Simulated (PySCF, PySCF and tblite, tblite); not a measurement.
**C7H6FP: a path driven as rotation about a bond, and NMR exchange**

Aim: the barrier and rate of rotation about a bond in C7H6FP (`[H]/P=C(/F)c1ccccc1`), and what it does to NMR lines.

Programs: PySCF 2.14.0 with density-fitted response routines of our own, and tblite 0.8.0. All values are computed, except where a source is named. Atoms count from 0 throughout.

## (1) The molecule as given

15 atoms, charge 0, multiplicity 1; geometry from: force field or distance geometry start.

Bonds of the start (Å): C1–C3 1.47, C1–P2 1.73, C3–C4 1.39, C3–C8 1.41, C4–C5 1.40, C4–H10 1.09, C5–C6 1.39, C5–H11 1.08, C6–C7 1.40, C6–H12 1.10, C7–C8 1.40, C7–H13 1.09, C8–H14 1.07, F0–C1 1.34, P2–H9 1.43.

## (2) GFN2-xTB relaxation, start minimum

Job settings and geometry (Å):

```
{"job": {"xc": "GFN2-xTB", "basis": "xTB", "kind": "relax"}, "charge": 0, "multiplicity": 1}
F      2.307200     0.960500    -1.771800
C      2.059900     0.293100    -0.641500
P      3.414900    -0.264700     0.282000
C      0.643600     0.121200    -0.271500
C     -0.264000     1.050000    -0.766900
C     -1.629200     0.949600    -0.483800
C     -2.088100    -0.090900     0.311900
C     -1.189200    -1.036400     0.818300
C      0.173400    -0.946100     0.524700
H      2.697000    -0.836400     1.373400
H      0.081300     1.870300    -1.401300
H     -2.325300     1.682100    -0.874500
H     -3.154400    -0.173100     0.552700
H     -1.558100    -1.863800     1.421900
H      0.826700    -1.707400     0.904600
```

The run is started by

```sh
OMP_NUM_THREADS=1 python ens_run.py task.json out
```

The driver reads the study from task.json and runs its stages one after another.

Standard output:

```text
step      E/eV     max force
  0    -686.86872    2.129
  1    -686.94209    0.659
  2    -686.96576    0.670
  3    -686.99205    0.323
  4    -686.99708    0.148
  5    -686.99879    0.099
  6    -687.00016    0.108
  7    -687.00089    0.063
  8    -687.00113    0.040
  9    -687.00123    0.034
 10    -687.00137    0.032
 11    -687.00154    0.040
 12    -687.00169    0.035
 13    -687.00178    0.025
 14    -687.00186    0.033
 15    -687.00196    0.036
 16    -687.00208    0.037
 17    -687.00221    0.030
 18    -687.00233    0.030
 19    -687.00244    0.032
 20    -687.00252    0.028
 21    -687.00258    0.025
 22    -687.00264    0.023
 23    -687.00271    0.027
 24    -687.00281    0.036
 25    -687.00291    0.036
 26    -687.00299    0.023
 27    -687.00306    0.023
 28    -687.00314    0.035
 29    -687.00327    0.042
 30    -687.00343    0.037
 31    -687.00360    0.034
 32    -687.00376    0.034
 33    -687.00393    0.044
 34    -687.00408    0.042
 35    -687.00422    0.029
 36    -687.00437    0.037
 37    -687.00457    0.046
 38    -687.00483    0.057
 39    -687.00508    0.045
 40    -687.00526    0.039
 41    -687.00540    0.040
 42    -687.00553    0.035
 43    -687.00564    0.031
 44    -687.00569    0.014
 45    -687.00571    0.013
 46    -687.00573    0.011
 47    -687.00575    0.014
 48    -687.00577    0.014
 49    -687.00578    0.006
 50    -687.00579    0.006
 51    -687.00580    0.007
 52    -687.00580    0.008
 53    -687.00581    0.004
 54    -687.00581    0.003
```

The energy fell by 0.137 eV, and the atoms moved 0.11 Å (root mean square).

## (3) Relaxed scan, rotation

Job settings and geometry (Å):

```
{"job": {"xc": "GFN2-xTB", "basis": "xTB", "coordinate": [["t", [9, 2, 1, 0], 0.5], ["t", [9, 2, 1, 3], 0.5]], "kind": "drive"}, "charge": 0, "multiplicity": 1}
F      2.289983     1.107768    -1.596627
C      2.041599     0.287412    -0.542424
P      3.439667    -0.316431     0.190375
C      0.631559     0.135373    -0.244561
C     -0.286308     1.036518    -0.795962
C     -1.634086     0.919978    -0.521217
C     -2.095616    -0.097049     0.298394
C     -1.197134    -1.003781     0.839702
C      0.151802    -0.892254     0.571671
H      2.780454    -1.016280     1.199836
H      0.067367     1.832669    -1.433415
H     -2.328562     1.626957    -0.949936
H     -3.150196    -0.187371     0.510622
H     -1.552634    -1.805503     1.469944
H      0.837692    -1.620016     0.981686
```

Standard output:

```text
point  coordinate     E/eV
  0    102.800     -686.96006
  1    117.000     -686.85393
  2    131.100     -686.63798
  3    145.400     -686.33213
  4    159.900     -685.95160
  5    174.700     -685.52416
  6    197.500     -685.80881
  7    212.100     -686.22737
  8    226.500     -686.58152
  9    240.600     -686.84930
 10    254.700     -687.01909
 11    268.700     -687.08337
```

The highest point is number 5, 33.1 kcal/mol above the first.

## (4) Nudged elastic band, leg 1

The job, as its differences from that of step 3:

```diff
@@ -1,2 +1,2 @@
-{"job": {"xc": "GFN2-xTB", "basis": "xTB", "coordinate": [["t", [9, 2, 1, 0], 0.5], ["t", [9, 2, 1, 3], 0.5]], "kind": "drive"}, "charge": 0, "multiplicity": 1}
+{"job": {"xc": "GFN2-xTB", "basis": "xTB", "kind": "neb"}, "charge": 0, "multiplicity": 1}
 F      2.289983     1.107768    -1.596627
```

Standard output:

```text
image   E - E0 / eV
  0       0.0000
  1       0.0420
  2       1.6966
  3       0.2564
  4      -0.0728
  5      -0.0578
  6      -0.0787
```

The run did not converge, so its numbers are no properties of the molecule.

## (5) Saddle search, leg 1

Job settings and geometry (Å):

```
{"job": {"xc": "GFN2-xTB", "basis": "xTB", "kind": "saddle"}, "charge": 0, "multiplicity": 1}
F      2.345797     1.311021    -1.117285
C      1.967927     0.200891    -0.399739
P      3.364869    -0.268845     0.584830
C      0.571650     0.123525    -0.180171
C     -0.328912     0.942764    -0.885728
C     -1.680142     0.865329    -0.628802
C     -2.172721    -0.050453     0.290338
C     -1.294583    -0.877797     0.982132
C      0.058576    -0.796663     0.755011
H      3.640072    -1.468424    -0.087154
H      0.050406     1.636200    -1.620420
H     -2.362629     1.509773    -1.162555
H     -3.234925    -0.119912     0.469883
H     -1.678958    -1.583294     1.703232
H      0.753575    -1.424116     1.296429
```

Standard output:

```text
step      E/eV     max force
  0    -685.52416   1.2104
  1    -685.59119   1.1887
  2    -685.62067   1.1673
  3    -685.62536   1.1803
  4    -685.61026   1.1628
  5    -685.58980   1.1789
  6    -685.69529   1.1228
  7    -685.77789   1.0781
  8    -685.87362   0.9783
  9    -685.96924   0.9318
 10    -686.07211   0.8895
 11    -686.24070   0.7303
 12    -686.37313   0.6120
 13    -686.47622   0.5640
 14    -686.56639   0.4244
 15    -686.62492   0.4508
 16    -686.68177   0.3462
 17    -686.73038   0.2576
 18    -686.77261   0.2604
 19    -686.80834   0.2452
 20    -686.84274   0.1893
 21    -686.88071   0.1390
 22    -686.91194   0.1998
 23    -686.93308   0.1870
 24    -686.94387   0.2094
 25    -686.94588   0.1547
 26    -686.94066   0.0909
 27    -686.93032   0.0752
 28    -686.91953   0.0735
 29    -686.90840   0.0880
 30    -686.89726   0.0731
 31    -686.88644   0.0690
 32    -686.86835   0.1420
 33    -686.87927   0.0655
 34    -686.86941   0.0724
 35    -686.86007   0.0755
 36    -686.85127   0.0592
 37    -686.83989   0.1001
 38    -686.83024   0.1078
 39    -686.82229   0.1181
 40    -686.81621   0.1040
 41    -686.81143   0.1094
 42    -686.80958   0.1755
 43    -686.81035   0.0130
 44    -686.81031   0.0091
 45    -686.81032   0.0119
 46    -686.81032   0.0000
lowest wavenumbers (cm-1): -66.8 94.7 144.2 240.9 294.3 362.3
```

Point group Cs; 1 imaginary mode, 67i cm⁻¹, carried by F0, P2, C4, C8. It was not shown to link both ends.

## (6) Saddle search, leg 1

Job settings and geometry (Å):

```
{"job": {"xc": "GFN2-xTB", "basis": "xTB", "kind": "saddle"}, "charge": 0, "multiplicity": 1}
F      2.363338     1.291094    -1.204242
C      1.971086     0.323910    -0.342640
P      3.258859    -0.294820     0.754022
C      0.587112     0.142610    -0.183515
C     -0.331552     0.946189    -0.896455
C     -1.678146     0.853787    -0.642048
C     -2.157809    -0.055013     0.293583
C     -1.274493    -0.915390     0.940013
C      0.076638    -0.833202     0.703780
H      3.604793    -1.408919    -0.027638
H      0.044762     1.654149    -1.617636
H     -2.362425     1.515462    -1.150768
H     -3.214013    -0.094989     0.512889
H     -1.657925    -1.634497     1.648713
H      0.769776    -1.490372     1.211941
```

Standard output:

```text
step      E/eV     max force
  0    -685.30919   0.1921
  1    -685.32775   0.0811
  2    -685.33487   0.1163
  3    -685.33751   0.0735
  4    -685.33787   0.0136
  5    -685.33791   0.0124
  6    -685.33792   0.0000
lowest wavenumbers (cm-1): -1803.8 74.9 126.0 142.8 267.2 311.5
```

Point group C1; 1 imaginary mode, 1804i cm⁻¹, carried by H9. Steps downhill from it reached both ends.

## (7) Shieldings, start: PBE0/pcSseg-1

Job settings and geometry (Å):

```
{"job": {"kind": "nmr", "xc": "PBE0", "basis": "pcSseg-1", "pop": false}, "charge": 0, "multiplicity": 1}
F      2.289983     1.107768    -1.596627
C      2.041599     0.287412    -0.542424
P      3.439667    -0.316431     0.190375
C      0.631559     0.135373    -0.244561
C     -0.286308     1.036518    -0.795962
C     -1.634086     0.919978    -0.521217
C     -2.095616    -0.097049     0.298394
C     -1.197134    -1.003781     0.839702
C      0.151802    -0.892254     0.571671
H      2.780454    -1.016280     1.199836
H      0.067367     1.832669    -1.433415
H     -2.328562     1.626957    -0.949936
H     -3.150196    -0.187371     0.510622
H     -1.552634    -1.805503     1.469944
H      0.837692    -1.620016     0.981686
```

Standard output:

```text
coarse grid: 14032 points
cycle   1  E = -710.7980484793  dE =  1.551e+00  |g| = 5.010e-01  |ddm| = 4.028e+00
cycle   2  E = -710.7496570546  dE =  4.839e-02  |g| = 7.314e-01  |ddm| = 1.111e+00
cycle   3  E = -710.8477497709  dE = -9.809e-02  |g| = 1.082e-01  |ddm| = 6.552e-01
cycle   4  E = -710.8500202723  dE = -2.271e-03  |g| = 5.920e-02  |ddm| = 1.877e-01
cycle   5  E = -710.8509810616  dE = -9.608e-04  |g| = 1.775e-02  |ddm| = 8.884e-02
cycle   6  E = -710.8510536400  dE = -7.258e-05  |g| = 4.970e-03  |ddm| = 2.465e-02
cycle   7  E = -710.8510585118  dE = -4.872e-06  |g| = 1.798e-03  |ddm| = 6.792e-03
final grid: 134224 points
cycle   8  E = -710.9117068042  dE = -3.318e-05  |g| = 8.589e-03  |ddm| = 5.398e-02
cycle   9  E = -710.9116743603  dE =  3.244e-05  |g| = 1.365e-02  |ddm| = 2.799e-02
cycle  10  E = -710.9117257082  dE = -5.135e-05  |g| = 2.435e-03  |ddm| = 1.875e-02
cycle  11  E = -710.9117273594  dE = -1.651e-06  |g| = 4.233e-04  |ddm| = 3.033e-03
cycle  12  E = -710.9117273976  dE = -3.814e-08  |g| = 1.691e-04  |ddm| = 5.988e-04
cycle  13  E = -710.9117274041  dE = -6.576e-09  |g| = 5.156e-05  |ddm| = 2.074e-04
cycle  14  E = -710.9117274049  dE = -7.385e-10  |g| = 1.557e-05  |ddm| = 7.838e-05
converged SCF energy = -710.9117274049

GIAO shielding tensors (ppm)
atom      isotropic    diamagn.    paramagn.     s11        s22        s33       span
  0 F      220.684     475.007    -254.323     80.268    198.055    383.731    303.463
  1 C      -50.251     248.110    -298.361   -249.585     39.483     59.350    308.935
  2 P      240.337     965.935    -725.598   -126.755    286.246    561.519    688.274
  3 C       47.610     260.795    -213.185    -38.845     17.843    163.832    202.676
  4 C       59.369     249.441    -190.071    -35.891     29.966    184.034    219.926
  5 C       52.598     253.768    -201.170    -58.217     37.448    178.562    236.779
  6 C       49.424     253.808    -204.384    -62.922     32.942    178.252    241.173
  7 C       52.926     253.214    -200.287    -57.395     38.206    177.969    235.364
  8 C       52.262     251.848    -199.586    -53.560     39.533    170.813    224.373
  9 H       25.886      31.584      -5.699     21.373     27.110     29.175      7.801
 10 H       23.837      31.744      -7.906     19.054     23.461     28.998      9.944
 11 H       24.012      30.031      -6.019     20.623     24.438     26.975      6.352
 12 H       24.032      29.968      -5.936     21.008     24.241     26.849      5.841
 13 H       24.038      30.477      -6.439     20.618     24.321     27.176      6.558
 14 H       23.512      33.773     -10.261     19.022     22.649     28.865      9.843
```

It took 26 s on 1 thread of Intel Xeon Platinum 8488C, shared host; peak memory 0.9 GiB.

Key values: HOMO -6.73 eV, LUMO -2.31 eV; dipole 3.06 D.

(Part 1 of 2 ends here.)
